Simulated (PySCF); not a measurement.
# CBrClF2 (SMILES FC(F)(Cl)Br): levels of theory compared

Aim: a comparison of 6 runs (HF/STO-3G, HF/3-21G, HF/def2-SVP, PBE0/def2-SVP, CCSD/3-21G, CCSD(T)/6-31G) of CBrClF2. 

The results are computed with PySCF 2.14.0.

**1. The structure to begin with**

The species is CBrClF2 (5 atoms), meant as a singlet with charge 0. As SMILES, `FC(F)(Cl)Br`. Geometry: relaxed at PBE0-D4/def2-TZVP.

Bond lengths: F1–C2 1.325 Å, C2–F3 1.325 Å, C2–Cl4 1.755 Å, C2–Br5 1.936 Å. Angles: F1–C2–F3 108.1°, F1–C2–Cl4 109.5°, F1–C2–Br5 109.1°, F3–C2–Cl4 109.5°, F3–C2–Br5 109.1°, Cl4–C2–Br5 111.6°.

**2. Energy and forces at HF/STO-3G (run 1)**

The input, mol.xyz:

```xyz
5

F     -1.109500     0.024800     0.813100
C     -0.019800    -0.087100     0.067100
F      0.823600    -0.897500     0.690400
Cl    -0.444800    -0.770600    -1.492300
Br     0.800400     1.656800    -0.119700
```

The input, calc.py:

```python
# FC(F)(Cl)Br
from pyscf import gto, scf

mol = gto.M(
    atom='mol.xyz',
    basis='sto-3g',
    charge=0,
    verbose=4,
    max_memory=1860,
)

hf = scf.RHF(mol)
hf.conv_tol = 1e-10
hf.kernel()
if not hf.converged:
    hf = hf.newton().run(hf.mo_coeff, hf.mo_occ)

etot = hf.e_tot
print('Final energy', etot)
grad = hf.nuc_grad_method().kernel()
dip = hf.dip_moment()
pop, q = hf.mulliken_pop()
```

Started as:

```sh
$ OMP_NUM_THREADS=1 python calc.py
```

Output:

```text
PySCF version 2.14.0

[... 57 lines left out ...]
converged SCF energy = -3232.718967762
Final energy -3232.7189677620013
[... 11 lines left out ...]
Dipole moment(X, Y, Z, Debye):  0.14834,  0.19301,  0.88965
[... 48 lines left out ...]
charge of    4Br =      0.02750
```

It took 2.8 s on 1 thread of Intel Xeon Platinum 8259CL at 2.50GHz (Skylake/Cascade Lake), shared host; peak memory 0.12 GiB.

**3. Energy and forces at HF/3-21G (run 2)**

The input, job.py:

```python
# FC(F)(Cl)Br
import pyscf.grad
from pyscf import gto, scf

molecule = gto.M(
    atom='''
F   -1.109500   0.024800   0.813100
C   -0.019800  -0.087100   0.067100
F    0.823600  -0.897500   0.690400
Cl  -0.444800  -0.770600  -1.492300
Br   0.800400   1.656800  -0.119700
''',
    spin=0,
    verbose=3,
    charge=0,
    basis='3-21g',
    max_memory=1860,
)

myscf = scf.RHF(molecule)
myscf.conv_tol = 1e-10
myscf.kernel()
if not myscf.converged:
    myscf = myscf.newton().run(myscf.mo_coeff, myscf.mo_occ)

etot = myscf.e_tot
print('E = %.10f Eh' % etot)
grad = myscf.Gradients().kernel()
dip = myscf.dip_moment()
pop, q = myscf.mulliken_pop()
```

Started as:

```sh
$ OMP_NUM_THREADS=1 python job.py
```

Output:

```text
converged SCF energy = -3252.75873293971
[... 9 lines left out ...]
Dipole moment(X, Y, Z, Debye):  0.33238,  0.75526, -0.43714
[... 68 lines left out ...]
charge of    4Br =      0.21871
```

Wall time 2.9 s (1 thread of Intel Xeon Platinum 8259CL at 2.50GHz (Skylake/Cascade Lake), shared host); peak memory 0.13 GiB.

Runs 3 to 5 aren't shown in full; the table further down has their settings and results.

**4. The energy at CCSD(T)/6-31G (run 6)**

The input, input.py:

```python
from pyscf import gto, cc

system = gto.M(
    atom=[
    ('F', (-1.109500, 0.024800, 0.813100)),
    ('C', (-0.019800, -0.087100, 0.067100)),
    ('F', (0.823600, -0.897500, 0.690400)),
    ('Cl', (-0.444800, -0.770600, -1.492300)),
    ('Br', (0.800400, 1.656800, -0.119700)),
],
    verbose=4,
    charge=0,
    spin=0,
    max_memory=1860,
    basis='6-31g',
)

mf = system.RHF()
mf.conv_tol = 1e-10
mf.kernel()
if not mf.converged:
    mf = mf.newton().run(mf.mo_coeff, mf.mo_occ)

mycc = cc.CCSD(mf, frozen=17)
mycc.kernel()
e_t = mycc.ccsd_t()
e_final = mycc.e_tot + e_t
print('E(%s) = %.9f' % ('CCSD(T)', e_final))
dip = mf.dip_moment()
pop, q = mf.mulliken_pop()
```

Started as:

```sh
$ OMP_NUM_THREADS=1 python input.py
```

Output:

```text
PySCF version 2.14.0

[... 61 lines left out ...]
converged SCF energy = -3268.12827246346
[... 12 lines left out ...]
Init t2, MP2 energy = -3268.67470367489  E_corr(MP2) -0.546431211431144
[... 11 lines left out ...]
CCSD converged
[... 3 lines left out ...]
Dipole moment(X, Y, Z, Debye):  0.28429,  0.69716, -0.75834
[... 73 lines left out ...]
charge of    4Br =      0.24085
```

Wall time 7.2 s (1 thread of Intel Xeon Platinum 8259CL at 2.50GHz (Skylake/Cascade Lake), shared host); peak memory 0.22 GiB.

**5. The series**

| run | level | integration grid | task | energy (Eh) | dipole moment (D) of the reference | HOMO energy (eV) | LUMO energy (eV) | wall time |
| --- | --- | --- | --- | --- | --- | --- | --- | --- |
| 1 | HF/STO-3G | – | gradient | -3232.718968 | 0.92 | -9.65 | 7.17 | 2.8 s |
| 2 | HF/3-21G | – | gradient | -3252.758733 | 0.93 | -12.05 | 2.59 | 2.9 s |
| 3 | HF/def2-SVP | – | gradient | -3267.979867 | 0.72 | -12.04 | 3.07 | 10 s |
| 4 | PBE0/def2-SVP | 5 | gradient | -3270.814326 | 0.40 | -8.76 | -1.01 | 28 s |
| 5 | CCSD/3-21G | – | energy | -3253.183671 | 0.93 | -12.05 | 2.59 | 2.8 s |
| 6 | CCSD(T)/6-31G | – | energy | -3268.690772 | 1.07 | -12.33 | 2.11 | 7.2 s |

**6. Outcome**

| quantity | value |
| --- | --- |
| run 6: total energy | -3268.69077 Eh |
| run 6: dipole moment (Hartree–Fock density) | 1.07 D |
| run 6: HOMO energy (Hartree–Fock orbitals) | -12.33 eV |
| run 6: LUMO energy (Hartree–Fock orbitals) | 2.11 eV |
| run 6: HOMO–LUMO gap (Hartree–Fock orbitals) | 14.44 eV |
| run 6: correlation energy (17 core orbitals frozen) | -562.5 mEh |
| run 6: (T) correction | -10.66 mEh |
| run 6: T1 diagnostic | 0.010 |

**Reading.** Over runs 1, 2, 3, 4 the dipole moment (its size) runs from 0.40 D (PBE0/def2-SVP) to 0.93 D (HF/3-21G). The two ends differ in method and basis. Over runs 1, 2, 3, 4 the HOMO–LUMO gap runs from 7.75 eV (PBE0/def2-SVP) to 16.82 eV (HF/STO-3G). In run 1 the basis is minimal, so the values are rough. All runs together took 54 s, the longest 28 s.
